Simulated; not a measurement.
# ScB2N3: what a guessed cell relaxes into, part 2 of 3

Aim: relax a trial structure of ScB2N3 and see where it ends.

DFT PBE, scalar-relativistic, plane waves, PAW.

**5. Spin check on a coarse mesh**

Contents of input.yaml:

```yaml
crystal:
  lattice:
    - [4.0255940881, 0.0, 0.0]
    - [-2.0127970441, 3.4862667456, 0.0]
    - [0.0, 0.0, 4.0124497999]
  atoms:
    - { symbol: Sc, position: [0.0, 0.0, 0.5] }
    - { symbol: B, position: [0.3333333333, 0.6666666667, 0.5] }
    - { symbol: B, position: [0.6666666667, 0.3333333333, 0.5] }
    - { symbol: "N", position: [0.0, 0.0, 0.0], spin: 1.0 }
    - { symbol: "N", position: [0.3333333333, 0.6666666667, 0.0], spin: 1.0 }
    - { symbol: "N", position: [0.6666666667, 0.3333333333, 0.0], spin: 1.0 }
basis:
  ecutwfc: 420
kpoints:
  mp_grid: { grid: [6, 6, 4] }
hamiltonian:
  xc: pbe
scf:
  occupations: { method: gaussian, width: 0.1 }
  lower_state_search: "off"
output:
  forces: true
  stress: true
  eigenvalues: true
  populations: true
magnetization:
  spin_polarized: true
```

Command:

```sh
$ dft run input.yaml --threads 1 --pin off --max-ram 2560MiB --backend cpu --events-out ev --progress --plain --runs-dir out
```

Log, shortened:

```text
[...]
SCF converged after 17 iterations
Magnetization: 0.0000 μB (16.0000 up, 16.0000 down)
Absolute magnetization: 0.0000 μB (∫|ρ↑−ρ↓|, with the PAW one-centre terms)
Spin contamination: 0.0000 ħ² per cell (⟨S²⟩ above its minimum at these occupations)
[...]
        0.000000      -0.000000       0.000042
  P = ⅓ Tr σ = 0.0022 GPa (0.022 kbar)
--- Band table (eV; the first three rows and the last of 42) ---
[... band rows left out ...]
[...]
--- Löwdin populations: 6 sites ---
  site symbol       q [e]    m [muB]
     0     Sc     10.0968    -0.0000
     1      B      3.1161     0.0000
     2      B      3.1161     0.0000
     3      N      5.3188    -0.0000
     4      N      5.1347     0.0000
     5      N      5.1347     0.0000
  spilling = 0.002593 (of n_electrons = 32.000000)
```

Wall time 13 s (1 thread of Arm Neoverse N1, shared host); peak memory 0.33 GiB.

Per atom:

```csv
atom,Löwdin electrons
Sc1,10.10
B2,3.12
B3,3.12
N4,5.32
N5,5.13
N6,5.13
```

The same cell is solved with trial moments on N. The largest site moment that stays is 0.00 μB and the cell's total 0.00 μB. The workflow keeps spin only above 0.25 μB on a site, so the next run goes without spin.

**6. Final relaxation**

The end of the coarse run is made exact in the group found at a tolerance of 0.06 Å and reduced to its primitive cell.

Contents of input.yaml:

```yaml
crystal:
  lattice:
    - [4.0255940881, 0.0, 0.0]
    - [-2.0127970441, 3.4862667456, 0.0]
    - [0.0, 0.0, 4.0124497999]
  atoms:
    - { symbol: Sc, position: [0.0, 0.0, 0.5] }
    - { symbol: B, position: [0.3333333333, 0.6666666667, 0.5] }
    - { symbol: B, position: [0.6666666667, 0.3333333333, 0.5] }
    - { symbol: "N", position: [0.0, 0.0, 0.0] }
    - { symbol: "N", position: [0.3333333333, 0.6666666667, 0.0] }
    - { symbol: "N", position: [0.6666666667, 0.3333333333, 0.0] }
basis:
  ecutwfc: 420
kpoints:
  mp_grid: { grid: [12, 12, 10] }
hamiltonian:
  xc: pbe
scf:
  occupations: { method: gaussian, width: 0.1 }
output:
  forces: true
  stress: true
  eigenvalues: true
relax:
  adjacent_minimum: "off"
  f_tol: 0.01
  max_steps: 80
  cell: { stress_tol: 0.05 }
```

Command:

```sh
$ dft run input.yaml --threads 1 --pin off --max-ram 2560MiB --backend cpu --events-out ev --progress --plain --runs-dir out
```

Log:

```text
Warning: RAYON_NUM_THREADS=1 ignored (pool sized by the plan → 1); use --threads N
Engine: dft, aarch64-unknown-linux-gnu
Pseudopotentials: kind: paw
Pseudopotential: Sc, paw, valence charge 11, recommended cutoff 420 eV (normal), Sc.paw
Pseudopotential: B, paw, valence charge 3, recommended cutoff 420 eV (normal), B.paw
Pseudopotential: N, paw, valence charge 5, recommended cutoff 420 eV (normal), N.paw
Functional definition: PBE
  parameter kappa = 0.804
  parameter beta = 0.06672455060314922
  exchange = pbe_x(kappa = kappa, mu = beta*pi^2/3)
  correlation = pbe_c(beta = beta)
Crystal: 6 atoms, lattice volume = 56.312 Å³
Basis set: ecut = 420 eV, 1093 PW (Γ), exchange–correlation on 54×54×54 points (8 copies of the dense FFT grid, shifted against one another)
Bands: 22, of which v1, the nominal top of the filled ones, is band 16 counted from 1 (15 counted from 0)
Symmetry: 24 space group operations
Space group: P6/mmm (ITA 191), of the structure as read, at distance tolerance 3.8e-5 Å
k-points: 114 of 1440
Non-local potential: Sc, projectors of the file, l = 0: 3, l = 1: 2, l = 2: 3, l = 3: 1
Non-local potential: B, projectors of the file, l = 0: 2, l = 1: 2, l = 2: 1
Non-local potential: N, projectors of the file, l = 0: 2, l = 1: 2, l = 2: 1
PAW form: soft (Blöchl's): semilocal exchange-correlation on the pseudo side does not see the compensation charge
PAW one-centre angular grid: Sc, 590 points (default); XC on 64 Gauss nodes
PAW one-centre angular grid: B, 110 points (default); XC on 64 Gauss nodes
PAW one-centre angular grid: N, 110 points (default); XC on 64 Gauss nodes
Initial density: superposition of atomic densities (neutral atoms: chi_scale 0, normalization atom), corrected by the library's trained network
Initial wavefunctions: pseudopotential atomic-orbital guess
Functional: x = pbe(κ = 0.804, μ = 0.2195149727645171), c = pbe(β = 0.06672455060314922)
SCF iter   1: F=—  HF=-3588.013105 eV  |F-HF|=—  |Δ(HF+E_count)|=         —  Δρ=1.67e-2  dr2=1.36e-1  ethr=1.77e-3  ⟨swp⟩=4.8  Hψ=10819  notcnv=0
preconditioner: auto → Kerker (q_TF=auto, 2.483 Å⁻¹)  [metal: Δε(μ)=0.010 eV  Ē_g=12.152 eV  σ=0.100 eV  W_gap=0.06  n_scr=20 (ndim 8)  ℏωp=27.1 eV  f_vac=0.000  D(μ)=2.39/eV (n_scr^D=20)]
SCF iter   2: F=—  HF=-3587.994298 eV  |F-HF|=—  |Δ(HF+E_count)|=   1.88e-2  Δρ=8.53e-3  dr2=4.31e-2  ethr=4.24e-4  ⟨swp⟩=1.0  Hψ=3420  notcnv=0  defer=1
SCF iter   3: F=—  HF=-3587.985973 eV  |F-HF|=—  |Δ(HF+E_count)|=   8.33e-3  Δρ=1.09e-3  dr2=4.24e-4  ethr=1.35e-4  ⟨swp⟩=2.3  Hψ=3464  notcnv=0  defer=4
SCF iter   4: F=—  HF=-3587.985939 eV  |F-HF|=—  |Δ(HF+E_count)|=   3.39e-5  Δρ=1.07e-4  dr2=7.39e-6  ethr=1.33e-6  ⟨swp⟩=2.3  Hψ=3475  notcnv=0  defer=4
SCF iter   5: F=—  HF=-3587.985582 eV  |F-HF|=—  |Δ(HF+E_count)|=   3.57e-4  Δρ=3.04e-5  dr2=3.52e-7  ethr=2.31e-8  ⟨swp⟩=2.1  Hψ=3829  notcnv=0  defer=23
SCF iter   6: F=-3587.985583 eV  HF=-3587.985583 eV  |F-HF|=4.51e-9  |Δ(HF+E_count)|=   1.10e-7  Δρ=4.88e-6  dr2=1.04e-8  ethr=3.13e-10  ⟨swp⟩=7.6  Hψ=9490  notcnv=0
SCF 1 converged in 6 iterations: F = -3587.985583 eV  dr2 = 1.04e-8
relax step   1: F+E_penalty+E_count = -3587.98558254 eV  Δ(F+E_penalty+E_count) = +0.000e0 eV  max|allowed force component| = 3.502e-17 eV/Å  Δτ_max = 0.0000 Å  P = +0.742 GPa  Ω = 56.312 Å³  (6 SCF iters, dr2 threshold 1.00e-7 eV, accepted)
Crystal: 6 atoms, lattice volume = 56.488 Å³
Initial density: handed on by an earlier stage of this run
Initial wavefunctions: those handed on with the density
iter 1 solved again at ethr=3.10e-6 eV; its pass at ethr=3.10e-3 eV (dr2=9.93e-4 eV) is discarded
SCF iter   1: F=—  HF=-3587.986258 eV  |F-HF|=—  |Δ(HF+E_count)|=         —  Δρ=1.02e-3  dr2=9.90e-4  ethr=3.10e-6  ⟨swp⟩=1.0  Hψ=11819  notcnv=0
preconditioner: auto → Kerker (q_TF=auto, 2.482 Å⁻¹)  [metal: Δε(μ)=0.010 eV  Ē_g=12.150 eV  σ=0.100 eV  W_gap=0.05  n_scr=20 (ndim 8)  ℏωp=27.1 eV  f_vac=0.000  D(μ)=2.31/eV (n_scr^D=20)]
SCF iter   2: F=—  HF=-3587.986163 eV  |F-HF|=—  |Δ(HF+E_count)|=   9.49e-5  Δρ=5.45e-4  dr2=3.15e-4  ethr=3.09e-6  ⟨swp⟩=1.0  Hψ=2508  notcnv=0
SCF iter   3: F=—  HF=-3587.985751 eV  |F-HF|=—  |Δ(HF+E_count)|=   4.13e-4  Δρ=8.61e-5  dr2=4.67e-6  ethr=9.86e-7  ⟨swp⟩=1.0  Hψ=2521  notcnv=0
iter 4 did not close the SCF: its close was put off for the readings that it lacked (scf_convergence_deferred on its scf_iter line)
SCF iter   4: F=-3587.985750 eV  HF=-3587.985750 eV  |F-HF|=4.52e-9  |Δ(HF+E_count)|=   1.15e-6  Δρ=1.29e-5  dr2=7.35e-8  ethr=1.46e-8  ⟨swp⟩=2.5  Hψ=3748  notcnv=0
iter 5 did not close the SCF: its close was put off for the readings that it lacked (scf_convergence_deferred on its scf_iter line)
SCF iter   5: F=-3587.985750 eV  HF=-3587.985750 eV  |F-HF|=7.96e-11  |Δ(HF+E_count)|=   6.55e-9  Δρ=3.33e-6  dr2=4.76e-9  ethr=2.30e-10  ⟨swp⟩=2.3  Hψ=4110  notcnv=0
SCF iter   6: F=-3587.985750 eV  HF=-3587.985750 eV  |F-HF|=4.55e-13  |Δ(HF+E_count)|=   1.42e-9  Δρ=4.25e-7  dr2=7.25e-11  ethr=1.49e-11  ⟨swp⟩=1.0  Hψ=6937  notcnv=0
SCF 2 converged in 6 iterations: F = -3587.985750 eV  dr2 = 7.25e-11
relax step   2: F+E_penalty+E_count = -3587.98574960 eV  Δ(F+E_penalty+E_count) = -1.671e-4 eV  max|allowed force component| = 3.670e-16 eV/Å  Δτ_max = 0.0000 Å  P = +0.157 GPa  Ω = 56.488 Å³  energy of the carried Pulay correction = -6.182e-4 eV  (6 SCF iters, dr2 threshold 6.00e-7 eV, accepted)
Crystal: 6 atoms, lattice volume = 56.533 Å³
iter 1 solved again at ethr=7.29e-7 eV; its pass at ethr=3.10e-3 eV (dr2=2.33e-4 eV) is discarded
SCF iter   1: F=—  HF=-3587.986132 eV  |F-HF|=—  |Δ(HF+E_count)|=         —  Δρ=5.19e-4  dr2=2.35e-4  ethr=7.29e-7  ⟨swp⟩=2.0  Hψ=13608  notcnv=0
preconditioner: auto → Kerker (q_TF=auto, 2.481 Å⁻¹)  [metal: Δε(μ)=0.012 eV  Ē_g=12.148 eV  σ=0.100 eV  W_gap=0.06  n_scr=20 (ndim 8)  ℏωp=27.0 eV  f_vac=0.000  D(μ)=2.30/eV (n_scr^D=20)]
SCF iter   2: F=—  HF=-3587.985743 eV  |F-HF|=—  |Δ(HF+E_count)|=   3.89e-4  Δρ=2.77e-4  dr2=7.35e-5  ethr=7.29e-7  ⟨swp⟩=1.0  Hψ=2508  notcnv=0
SCF iter   3: F=—  HF=-3587.985732 eV  |F-HF|=—  |Δ(HF+E_count)|=   1.07e-5  Δρ=3.81e-5  dr2=8.80e-7  ethr=2.30e-7  ⟨swp⟩=1.0  Hψ=2508  notcnv=0
iter 4 did not close the SCF: its close was put off for the readings that it lacked (scf_convergence_deferred on its scf_iter line)
SCF iter   4: F=-3587.985732 eV  HF=-3587.985732 eV  |F-HF|=2.92e-8  |Δ(HF+E_count)|=   3.67e-7  Δρ=6.56e-6  dr2=3.92e-8  ethr=2.75e-9  ⟨swp⟩=2.1  Hψ=3499  notcnv=0
iter 5 did not close the SCF: its close was put off for the readings that it lacked (scf_convergence_deferred on its scf_iter line)
SCF iter   5: F=-3587.985732 eV  HF=-3587.985732 eV  |F-HF|=3.26e-10  |Δ(HF+E_count)|=   4.78e-9  Δρ=1.58e-6  dr2=1.11e-9  ethr=1.23e-10  ⟨swp⟩=2.6  Hψ=3736  notcnv=0
SCF iter   6: F=-3587.985732 eV  HF=-3587.985732 eV  |F-HF|=1.18e-11  |Δ(HF+E_count)|=  8.05e-11  Δρ=2.57e-7  dr2=3.45e-11  ethr=3.46e-12  ⟨swp⟩=1.0  Hψ=7314  notcnv=0
SCF 3 converged in 6 iterations: F = -3587.985732 eV  dr2 = 3.45e-11
relax step   3: F+E_penalty+E_count = -3587.98573180 eV  Δ(F+E_penalty+E_count) = +1.780e-5 eV  max|allowed force component| = 2.159e-16 eV/Å  Δτ_max = 0.0000 Å  P = -0.038 GPa  Ω = 56.533 Å³  energy of the carried Pulay correction = -7.752e-4 eV  (6 SCF iters, dr2 threshold 6.00e-7 eV, accepted)
Crystal: 6 atoms, lattice volume = 56.512 Å³
iter 1 solved again at ethr=1.01e-7 eV; its pass at ethr=3.10e-3 eV (dr2=3.22e-5 eV) is discarded
SCF iter   1: F=—  HF=-3587.986192 eV  |F-HF|=—  |Δ(HF+E_count)|=         —  Δρ=1.59e-4  dr2=3.24e-5  ethr=1.01e-7  ⟨swp⟩=2.0  Hψ=13811  notcnv=0
preconditioner: auto → Kerker (q_TF=auto, 2.482 Å⁻¹)  [metal: Δε(μ)=0.009 eV  Ē_g=12.150 eV  σ=0.100 eV  W_gap=0.05  n_scr=20 (ndim 8)  ℏωp=27.1 eV  f_vac=0.000  D(μ)=2.28/eV (n_scr^D=20)]
SCF iter   2: F=—  HF=-3587.985821 eV  |F-HF|=—  |Δ(HF+E_count)|=   3.71e-4  Δρ=7.99e-5  dr2=9.29e-6  ethr=1.01e-7  ⟨swp⟩=1.8  Hψ=2727  notcnv=0
SCF iter   3: F=—  HF=-3587.985818 eV  |F-HF|=—  |Δ(HF+E_count)|=   3.05e-6  Δρ=1.55e-5  dr2=2.33e-7  ethr=2.90e-8  ⟨swp⟩=1.5  Hψ=2790  notcnv=0
iter 4 did not close the SCF: its close was put off for the readings that it lacked (scf_convergence_deferred on its scf_iter line)
SCF iter   4: F=-3587.985818 eV  HF=-3587.985818 eV  |F-HF|=5.95e-9  |Δ(HF+E_count)|=   8.49e-8  Δρ=4.11e-6  dr2=1.25e-8  ethr=7.29e-10  ⟨swp⟩=2.1  Hψ=3203  notcnv=0
iter 5 did not close the SCF: its close was put off for the readings that it lacked (scf_convergence_deferred on its scf_iter line)
SCF iter   5: F=-3587.985818 eV  HF=-3587.985818 eV  |F-HF|=1.22e-10  |Δ(HF+E_count)|=  8.63e-10  Δρ=1.03e-6  dr2=4.74e-10  ethr=3.91e-11  ⟨swp⟩=2.4  Hψ=3650  notcnv=0
SCF iter   6: F=-3587.985818 eV  HF=-3587.985818 eV  |F-HF|=2.73e-12  |Δ(HF+E_count)|=  8.05e-11  Δρ=1.37e-7  dr2=1.01e-11  ethr=1.48e-12  ⟨swp⟩=1.5  Hψ=6803  notcnv=0
SCF 4 converged in 6 iterations: F = -3587.985818 eV  dr2 = 1.01e-11
relax step   4: F+E_penalty+E_count = -3587.98581783 eV  Δ(F+E_penalty+E_count) = -8.603e-5 eV  max|allowed force component| = 1.257e-16 eV/Å  Δτ_max = 0.0000 Å  P = -0.000 GPa  Ω = 56.512 Å³  energy of the carried Pulay correction = -7.008e-4 eV  (6 SCF iters, dr2 threshold 1.97e-8 eV, accepted)
Initial wavefunctions: pseudopotential atomic-orbital guess (no wavefunctions were taken with the density)
iter 1 solved again at ethr=3.85e-8 eV; its pass at ethr=3.10e-3 eV (dr2=1.23e-5 eV) is discarded
SCF iter   1: F=—  HF=-3587.986924 eV  |F-HF|=—  |Δ(HF+E_count)|=         —  Δρ=3.46e-5  dr2=1.25e-7  ethr=3.85e-8  ⟨swp⟩=3.0  Hψ=16391  notcnv=0
preconditioner: auto → Kerker (q_TF=auto, 2.482 Å⁻¹)  [metal: Δε(μ)=0.010 eV  Ē_g=12.151 eV  σ=0.100 eV  W_gap=0.06  n_scr=20 (ndim 8)  ℏωp=27.1 eV  f_vac=0.000  D(μ)=2.28/eV (n_scr^D=20)]
SCF iter   2: F=—  HF=-3587.986552 eV  |F-HF|=—  |Δ(HF+E_count)|=   3.71e-4  Δρ=1.55e-5  dr2=2.10e-8  ethr=3.91e-10  ⟨swp⟩=2.3  Hψ=4385  notcnv=0
SCF iter   3: F=—  HF=-3587.986553 eV  |F-HF|=—  |Δ(HF+E_count)|=   1.51e-7  Δρ=7.56e-6  dr2=6.14e-9  ethr=6.57e-11  ⟨swp⟩=1.0  Hψ=2508  notcnv=0
SCF iter   4: F=—  HF=-3587.986553 eV  |F-HF|=—  |Δ(HF+E_count)|=   4.06e-8  Δρ=5.07e-7  dr2=9.22e-11  ethr=1.92e-11  ⟨swp⟩=2.6  Hψ=3912  notcnv=0
iter 5 did not close the SCF: its close was put off for the readings that it lacked (scf_convergence_deferred on its scf_iter line)
SCF iter   5: F=-3587.986553 eV  HF=-3587.986553 eV  |F-HF|=9.09e-13  |Δ(HF+E_count)|=  1.09e-11  Δρ=1.96e-7  dr2=9.81e-12  ethr=1.00e-12  ⟨swp⟩=1.0  Hψ=2508  notcnv=0
iter 6 did not close the SCF: its close was put off for the readings that it lacked (scf_convergence_deferred on its scf_iter line)
SCF iter   6: F=-3587.986553 eV  HF=-3587.986553 eV  |F-HF|=9.09e-13  |Δ(HF+E_count)|=  4.55e-12  Δρ=4.84e-8  dr2=8.81e-13  ethr=1.00e-12  ⟨swp⟩=1.0  Hψ=2508  notcnv=0
iter 7 did not close the SCF: its close was put off for the readings that it lacked (scf_convergence_deferred on its scf_iter line)
SCF iter   7: F=-3587.986553 eV  HF=-3587.986553 eV  |F-HF|=9.09e-13  |Δ(HF+E_count)|=    0.00e0  Δρ=2.18e-8  dr2=1.25e-13  ethr=1.00e-12  ⟨swp⟩=1.0  Hψ=2508  notcnv=0
iter 8 did not close the SCF: its close was put off for the readings that it lacked (scf_convergence_deferred on its scf_iter line)
SCF iter   8: F=-3587.986553 eV  HF=-3587.986553 eV  |F-HF|=0.00e0  |Δ(HF+E_count)|=  9.09e-13  Δρ=5.14e-9  dr2=6.27e-15  ethr=1.00e-12  ⟨swp⟩=1.0  Hψ=2508  notcnv=0
SCF iter   9: F=-3587.986553 eV  HF=-3587.986553 eV  |F-HF|=9.09e-13  |Δ(HF+E_count)|=    0.00e0  Δρ=2.98e-10  dr2=6.05e-17  ethr=1.00e-12  ⟨swp⟩=1.0  Hψ=5473  notcnv=0
SCF 5 converged in 9 iterations: F = -3587.986553 eV  dr2 = 6.05e-17
relax step   5: F+E_penalty+E_count = -3587.98655260 eV  Δ(F+E_penalty+E_count) = -7.348e-4 eV  max|allowed force component| = 1.627e-16 eV/Å  Δτ_max = 0.0000 Å  P = +0.019 GPa  Ω = 56.512 Å³  stress off target by 3.66e-2 GPa  SCF on the basis re-selected at this cell (its energy is not comparable with the rows above)  (9 SCF iters)
basis re-selected at this cell: Δ(F+E_penalty+E_count) = -7.348e-4 eV, ΔP = +0.020 GPa vs the last step (what re-selecting the basis moved, of the pressure what is left beyond the Pulay correction that the steps carried, after the strain that the cell walked since its last selection, with what the two solves' SCF thresholds leave and, on support functions, any second-order correction that the steps lacked; it is no measure of the basis error at this ecutwfc). This SCF's stress stands 3.66e-2 GPa from its target on what of the cell is left free (relax.cell.stress_tol is 5.00e-2 GPa) and its largest allowed force component is 1.63e-16 eV/Å (relax.f_tol is 1.00e-2 eV/Å): within both
SCF converged after 9 iterations
Free energy (F): -3587.986553 eV
Harris-Foulkes:  -3587.986553 eV  (|F-HF|=9.09e-13)
Internal energy: -3587.975140 eV  (E = F + TS)
E sigma→0 (E₀):  -3587.980846 eV
Entropy (-TS):   -0.011413 eV (-1.902 meV/atom)
Fermi energy:    9.325236 eV
--- Per-component energies (eV) ---
  E_band       = -100.333210
  E_kinetic    = 715.932345
  E_local      = -1243.151625  (includes V_loc(G=0)·N_el)
  E_nonlocal   = 248.647743
  E_hartree    = 387.369634
  E_xc         = -340.818320
  E_vxc        = -424.067230  (∫ρ·V_xc dr)
  E_paw        = -1489.032831  (= ΣΔE_a)
  E_vpaw       = -172.433961  (= ΣTr[D̂ρ^β])
  E_aug_tail   = 0.000250  (compensation charges beyond the density's cutoff)
  E_ewald      = -1866.922335
  E_smearing   = -0.011413  (= −TS)
  E_closure    = 0.000000  (closes the sum)
  Σ components = -3587.986553   (vs F -3587.986553, Δ=0.00e0)
--- Forces (eV/Å), atoms counted from 1 ---
  atom   1  Sc     0.00000000    -0.00000000     0.00000000
  atom   2  B      0.00000000    -0.00000000     0.00000000
  atom   3  B     -0.00000000     0.00000000    -0.00000000
  atom   4  N      0.00000000     0.00000000     0.00000000
  atom   5  N     -0.00000000     0.00000000    -0.00000000
  atom   6  N      0.00000000    -0.00000000     0.00000000
  max |Σ_I F_I| component: 2.31e-17 eV/Å
--- Stress (GPa, compression-positive) ---
        0.010912      -0.000000       0.000000
       -0.000000       0.010912       0.000000
        0.000000       0.000000       0.036574
  P = ⅓ Tr σ = 0.0195 GPa (0.195 kbar)
--- Band table (eV; the first three rows and the last of 114) ---
  k-point 0: bands = ["-38.6358", "-17.4674", "-17.4674", "-17.3450", "-7.2709", "-2.3588", "-2.3572", "2.5327", "3.3108", "4.6508", "4.6508", "6.0869", "6.0869", "6.5860", "8.4647", "8.4647", "9.2709", "10.8837", "12.3641", "12.3641", "12.6137", "12.6137"]
  k-point 1: bands = ["-38.6356", "-17.4668", "-17.4668", "-17.3574", "-7.2194", "-2.3532", "-2.2862", "1.7087", "4.2472", "4.7172", "4.7172", "6.0459", "6.0459", "6.4616", "8.3255", "8.3255", "8.9709", "11.1475", "12.2027", "12.2027", "12.9059", "12.9059"]
  k-point 2: bands = ["-38.6351", "-17.4653", "-17.4653", "-17.3894", "-7.0809", "-2.3383", "-2.0888", "0.7486", "4.9153", "4.9153", "5.4823", "5.9423", "5.9423", "6.1776", "7.9449", "7.9449", "8.3467", "11.8460", "12.1017", "12.1017", "13.3192", "13.3192"]
  k-point 113: bands = ["-38.6293", "-17.5186", "-17.5186", "-17.4506", "-4.5622", "-4.5622", "-3.2933", "1.8313", "1.8313", "5.3869", "6.1213", "6.1213", "6.4519", "6.4635", "10.1961", "10.1961", "10.8535", "10.8535", "11.0508", "11.2026", "11.2026", "12.8324"]
--- Relaxed structure (4 steps of the walk, 4 accepted, 1 SCFs on fresh bases) ---
  F+E_penalty+E_count = -3587.98655260 eV   max|allowed force component| = 1.627e-16 eV/Å   (the final SCF, on the basis selected at the relaxed cell)
  cell:  # Å, volume = 56.5121 Å³
    - [4.026280319896907, 2.887233248277345e-11, 1.8078247305305818e-30]
    - [-2.013140159973458, 3.486861039773621, 2.1830339946422783e-19]
    - [2.0161214735332094e-34, 2.5125198254105847e-19, 4.025344268781654]
  atoms:
    - { symbol: Sc, position: [1.8055593228630336e-35, 1.8055593228630336e-35, 0.5] }
    - { symbol: B, position: [0.33333333333333337, 0.6666666666666666, 0.5] }
    - { symbol: B, position: [0.6666666666666667, 0.33333333333333337, 0.5] }
    - { symbol: N, position: [1.0568968821859075e-35, 1.2084479073896656e-35, 1.448908652612274e-70] }
    - { symbol: N, position: [0.33333333333333337, 0.6666666666666666, 3.611118645726067e-35] }
    - { symbol: N, position: [0.6666666666666667, 0.33333333333333337, -2.407412430484045e-35] }
```

Run time: 74 s. Hardware: 1 thread of Arm Neoverse N1, shared host; peak memory 0.41 GiB.

The steps of the relaxation:

```csv
step,energy from step 1 (eV/cell),largest force component (eV/Å),pressure (GPa),volume (Å³)
1,0.0000,0.0000,0.74,56.31
2,-0.0002,0.0000,0.16,56.49
3,-0.0001,0.0000,-0.04,56.53
4,-0.0002,0.0000,0.00,56.51
5,-0.0010,0.0000,0.02,56.51
```

Step 1 is the start. Step 5 repeats the geometry before it on a plane-wave basis chosen anew for that cell, so its energy need not be comparable with the rows above.

|  | before | after | change |
| --- | --- | --- | --- |
| a (Å) | 4.026 | 4.026 | 0.0 % |
| b (Å) | 4.026 | 4.026 | 0.0 % |
| c (Å) | 4.012 | 4.025 | +0.3 % |
| volume (Å³/atom) | 9.39 | 9.42 | +0.4 % |
| shortest distance (Å) | 2.006 | 2.013 | +0.3 % |
| space group (0.01 Å) | P6/mmm | P6/mmm | same |

The run keeps the 24 symmetry operations of the start, so it could not have lowered the symmetry.

**7. Changed: mp_grid.grid [4, 4, 3]**

Edit input.yaml of step 6 so:

```diff
@@ -2,5 +2,5 @@
   lattice:
-    - [4.0255940881, 0.0, 0.0]
-    - [-2.0127970441, 3.4862667456, 0.0]
-    - [0.0, 0.0, 4.0124497999]
+    - [4.0262803199, 0.0, 0.0]
+    - [-2.01314016, 3.4868610398, 0.0]
+    - [0.0, 0.0, 4.0253442688]
   atoms:
@@ -15,3 +15,3 @@
 kpoints:
-  mp_grid: { grid: [12, 12, 10] }
+  mp_grid: { grid: [4, 4, 3] }
 hamiltonian:
@@ -22,8 +22,3 @@
   forces: true
+  eigenvalues: true
   stress: true
-  eigenvalues: true
-relax:
-  adjacent_minimum: "off"
-  f_tol: 0.01
-  max_steps: 80
-  cell: { stress_tol: 0.05 }
```

Command:

```sh
$ dft run input.yaml --threads 1 --pin off --max-ram 2560MiB --backend cpu --events-out ev --progress --plain --runs-dir out
```

Log, shortened:

```text
Warning: RAYON_NUM_THREADS=1 ignored (pool sized by the plan → 1); use --threads N
[...]
Pseudopotentials: kind: paw
Pseudopotential: Sc, paw, valence charge 11, recommended cutoff 420 eV (normal), Sc.paw
Pseudopotential: B, paw, valence charge 3, recommended cutoff 420 eV (normal), B.paw
Pseudopotential: N, paw, valence charge 5, recommended cutoff 420 eV (normal), N.paw
Functional definition: PBE
[...]
Crystal: 6 atoms, lattice volume = 56.512 Å³
[...]
--- Stress (GPa, compression-positive) ---
        0.022040      -0.000000      -0.000000
       -0.000000       0.022040      -0.000000
       -0.000000      -0.000000       3.081462
  P = ⅓ Tr σ = 1.0418 GPa (10.418 kbar)
--- Band table (eV; the first three rows and the last of 8) ---
  k-point 0: bands = ["-38.7897", "-17.6185", "-17.6185", "-17.4803", "-7.2295", "-2.3472", "-2.2877", "2.5225", "3.3554", "4.6628", "4.6628", "6.1179", "6.1179", "6.6548", "8.4640", "8.4640", "9.2382", "10.8828", "12.4079", "12.4079", "12.5092"]
[...]
```

Wall time 1.7 s (1 thread of Arm Neoverse N1, shared host); peak memory 0.28 GiB.

| run | ending | energy change | pressure (GPa) | gap (eV) | force (eV/Å) | cycles | time |
| --- | --- | --- | --- | --- | --- | --- | --- |
| step 6 | converged | 0 | 0.0 | 0.00 | 0.00 | - | 74 s |
| variant | converged | +42.7 meV/atom | 1.0 | 0.00 | 0.00 | 7 | 1.7 s |

Changing the k-point mesh moves the energy by +42.7 meV/atom, and the pressure goes from 0.0 to 1.0 GPa. Sampling errors of the energy have no fixed sign. The variant is not converged in its settings.

(Continued in part 3 of 3.)
